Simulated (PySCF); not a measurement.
**NaSr⁻: changing the method**

What do other methods print for NaSr⁻?

Program: PySCF 2.14.0. Level of theory: each script names its method and basis. These are calculated values, not measurements.

4 further runs of the same task are left out: 1 for a known fault of the program, 3 that didn't finish.

## (1) The system as given

NaSr⁻: 2 atoms, charge -1, spin multiplicity 1.

Bond lengths: Na1–Sr2 3.216 Å.

## (2) The base run

The input, input.py:

```python
from pyscf import gto, scf, mp

mol = gto.M(
    atom='Na 0 0 0; Sr 0 0 3.216',
    basis='def2-svp',
    ecp={'Sr': 'def2-svp'},
    charge=-1,
    spin=0,
    verbose=4,
)
mf = scf.RHF(mol)
mf.kernel()
mp.MP2(mf, frozen=1).kernel()
mf.dip_moment()
print('orbital energies (hartree):', mf.mo_energy[..., max(0, mol.nelec[1]-3):mol.nelec[0]+3].round(4))
```

Launch:

```bash
$ OMP_NUM_THREADS=1 python input.py
```

The program printed:

```text
PySCF version 2.14.0

[INPUT] verbose = 4
[INPUT] num. atoms = 2
[INPUT] num. electrons = 22
[INPUT] charge = -1
[INPUT] spin (= nelec alpha-beta = 2S) = 0
[INPUT] symmetry False subgroup None
[INPUT] Mole.unit = angstrom
[INPUT] Symbol           X                Y                Z      unit          X                Y                Z       unit  Magmom
[INPUT]  1 Na     0.000000000000   0.000000000000   0.000000000000 AA    0.000000000000   0.000000000000   0.000000000000 Bohr   0.0
[INPUT]  2 Sr     0.000000000000   0.000000000000   3.216000000000 AA    0.000000000000   0.000000000000   6.077359216601 Bohr   0.0

nuclear repulsion = 18.0999667914179
number of shells = 16
number of NR pGTOs = 82
number of NR cGTOs = 38
basis = def2-svp
ecp = {'Sr': 'def2-svp'}

******** <class 'pyscf.scf.hf.RHF'> ********
method = RHF
initial guess = minao
damping factor = 0
level_shift factor = 0
DIIS = <class 'pyscf.scf.diis.CDIIS'>
diis_start_cycle = 1
diis_space = 8
diis_damp = 0
SCF conv_tol = 1e-09
SCF conv_tol_grad = None
SCF max_cycles = 50
direct_scf = True
direct_scf_tol = 1e-13
Set gradient conv threshold to 3.16228e-05
Initial guess from minao.
init E= -181.037147842584
  HOMO = 0.0483440905734813  LUMO = 0.0681724808787757  gap/eV = 0.53956
cycle= 1 E= -191.727675845493  delta_E= -10.7  |g|= 0.91  |ddm|= 20.1
  HOMO = -0.0289537540373033  LUMO = 0.0272716398531325  gap/eV = 1.52997
cycle= 2 E= -192.092160505526  delta_E= -0.364  |g|= 0.119  |ddm|= 16.8
  HOMO = 0.00405991079376378  LUMO = 0.147875355235779  gap/eV = 3.91342
cycle= 3 E= -192.107878890029  delta_E= -0.0157  |g|= 0.0322  |ddm|= 1.27
  HOMO = -0.00610772722870578  LUMO = 0.138022404403419  gap/eV = 3.92198
cycle= 4 E= -192.109722483819  delta_E= -0.00184  |g|= 0.0115  |ddm|= 0.531
  HOMO = -0.0053659767746872  LUMO = 0.138512475945235  gap/eV = 3.91513
cycle= 5 E= -192.110174647324  delta_E= -0.000452  |g|= 0.00471  |ddm|= 0.293
  HOMO = -0.00493944192795581  LUMO = 0.138647834881174  gap/eV = 3.90721
cycle= 6 E= -192.11024065625  delta_E= -6.6e-05  |g|= 0.00156  |ddm|= 0.105
  HOMO = -0.00483938323628408  LUMO = 0.138446329432452  gap/eV = 3.89900
cycle= 7 E= -192.110251539875  delta_E= -1.09e-05  |g|= 0.000476  |ddm|= 0.0498
  HOMO = -0.00482191486229055  LUMO = 0.138310001636772  gap/eV = 3.89482
cycle= 8 E= -192.110252422423  delta_E= -8.83e-07  |g|= 0.000113  |ddm|= 0.019
  HOMO = -0.00478999265833835  LUMO = 0.138333675650463  gap/eV = 3.89459
cycle= 9 E= -192.110252449187  delta_E= -2.68e-08  |g|= 2.81e-05  |ddm|= 0.00553
  HOMO = -0.00479214642876968  LUMO = 0.138328355314251  gap/eV = 3.89451
cycle= 10 E= -192.110252451127  delta_E= -1.94e-09  |g|= 4.71e-06  |ddm|= 0.00101
  HOMO = -0.00479104079772341  LUMO = 0.138328697999952  gap/eV = 3.89449
cycle= 11 E= -192.1102524512  delta_E= -7.28e-11  |g|= 1.38e-06  |ddm|= 0.000182
  HOMO = -0.00479106655500416  LUMO = 0.138328692042157  gap/eV = 3.89449
Extra cycle  E= -192.110252451204  delta_E= -4.49e-12  |g|= 6.74e-07  |ddm|= 4.69e-05
converged SCF energy = -192.110252451204

******** <class 'pyscf.mp.mp2.RMP2'> ********
nocc = 10, nmo = 37
frozen orbitals 1
E(RMP2) = -192.216993177387  E_corr = -0.106740726183041
E(SCS-RMP2) = -192.215704133738  E_corr = -0.105451682533989
E_corr(same-spin) = -0.0261198333296084
E_corr(oppo-spin) = -0.0806208928534327

WARN: System has nonzero charge -1; the dipole moment is origin-dependent.
Location of origin: [0. 0. 0.]

Dipole moment(X, Y, Z, Debye):  0.00000,  0.00000, -9.47343
orbital energies (hartree): [-0.9712 -0.0821 -0.0048  0.1383  0.1383  0.1572]
```

Wall time 0.74 s (1 thread of AMD EPYC 9R14, shared host); peak memory 0.12 GiB.

In short: E(SCF) = -192.110252 Eh, 11 cycles, E(MP2) − E(SCF) = -0.10674 Eh.

The bond length is a typed value, not an optimised one. The dipole of an ion depends on the origin.

## (3) Stability test

Run 1 changes step after the SCF: mp2 → stability.

input.py, as its differences from that of step 2:

```diff
@@ -1,2 +1,2 @@
-from pyscf import gto, scf, mp
+from pyscf import gto, scf
 
@@ -12,3 +12,3 @@
 mf.kernel()
-mp.MP2(mf, frozen=1).kernel()
+mf.stability(internal=True, external=True)
 mf.dip_moment()
```

Launch:

```bash
$ OMP_NUM_THREADS=1 python input.py
```

The program printed:

```text
[... 36 set-up lines left out, the same as in an earlier log ...]
init E= -181.037147842584
  HOMO = 0.0483440905734813  LUMO = 0.0681724808787757  gap/eV = 0.53956
cycle= 1 E= -191.727675845493  delta_E= -10.7  |g|= 0.91  |ddm|= 20.1
  HOMO = -0.0289537540373033  LUMO = 0.0272716398531325  gap/eV = 1.52997
cycle= 2 E= -192.092160505526  delta_E= -0.364  |g|= 0.119  |ddm|= 16.8
  HOMO = 0.00405991079376378  LUMO = 0.147875355235779  gap/eV = 3.91342
cycle= 3 E= -192.107878890029  delta_E= -0.0157  |g|= 0.0322  |ddm|= 1.27
  HOMO = -0.00610772722870578  LUMO = 0.138022404403419  gap/eV = 3.92198
cycle= 4 E= -192.109722483819  delta_E= -0.00184  |g|= 0.0115  |ddm|= 0.531
  HOMO = -0.0053659767746872  LUMO = 0.138512475945235  gap/eV = 3.91513
cycle= 5 E= -192.110174647324  delta_E= -0.000452  |g|= 0.00471  |ddm|= 0.293
  HOMO = -0.00493944192795581  LUMO = 0.138647834881174  gap/eV = 3.90721
cycle= 6 E= -192.11024065625  delta_E= -6.6e-05  |g|= 0.00156  |ddm|= 0.105
  HOMO = -0.00483938323628408  LUMO = 0.138446329432452  gap/eV = 3.89900
cycle= 7 E= -192.110251539875  delta_E= -1.09e-05  |g|= 0.000476  |ddm|= 0.0498
  HOMO = -0.00482191486229055  LUMO = 0.138310001636772  gap/eV = 3.89482
cycle= 8 E= -192.110252422423  delta_E= -8.83e-07  |g|= 0.000113  |ddm|= 0.019
  HOMO = -0.00478999265833835  LUMO = 0.138333675650463  gap/eV = 3.89459
cycle= 9 E= -192.110252449187  delta_E= -2.68e-08  |g|= 2.81e-05  |ddm|= 0.00553
  HOMO = -0.00479214642876968  LUMO = 0.138328355314251  gap/eV = 3.89451
cycle= 10 E= -192.110252451127  delta_E= -1.94e-09  |g|= 4.71e-06  |ddm|= 0.00101
  HOMO = -0.00479104079772341  LUMO = 0.138328697999952  gap/eV = 3.89449
cycle= 11 E= -192.1102524512  delta_E= -7.28e-11  |g|= 1.38e-06  |ddm|= 0.000182
  HOMO = -0.00479106655500416  LUMO = 0.138328692042157  gap/eV = 3.89449
Extra cycle  E= -192.110252451204  delta_E= -4.49e-12  |g|= 6.74e-07  |ddm|= 4.69e-05
converged SCF energy = -192.110252451204
rhf_internal: lowest eigs of H = [0.12590877 0.12591042 0.29918913]
<class 'pyscf.scf.hf.RHF'> wavefunction is stable in the internal stability analysis
rhf_real2complex: lowest eigs of H = [0.01703244 0.01703947 0.0557135 ]
<class 'pyscf.scf.hf.RHF'> wavefunction is stable in the real -> complex stability analysis
rhf_external: lowest eigs of H = [-0.0303968  -0.03039314 -0.02188423]
<class 'pyscf.scf.hf.RHF'> wavefunction has an RHF/RKS -> UHF/UKS instability

WARN: System has nonzero charge -1; the dipole moment is origin-dependent.
Location of origin: [0. 0. 0.]

Dipole moment(X, Y, Z, Debye):  0.00000,  0.00000, -9.47343
orbital energies (hartree): [-0.9712 -0.0821 -0.0048  0.1383  0.1383  0.1572]
```

Run time: 0.79 s. Hardware: 1 thread of AMD EPYC 9R14, shared host.

Result: E(SCF) = -192.110252 Eh (no change), 11 cycles, internal stable; real -> complex stable; RHF/RKS -> UHF/UKS unstable.

[end of part 1 of 3]
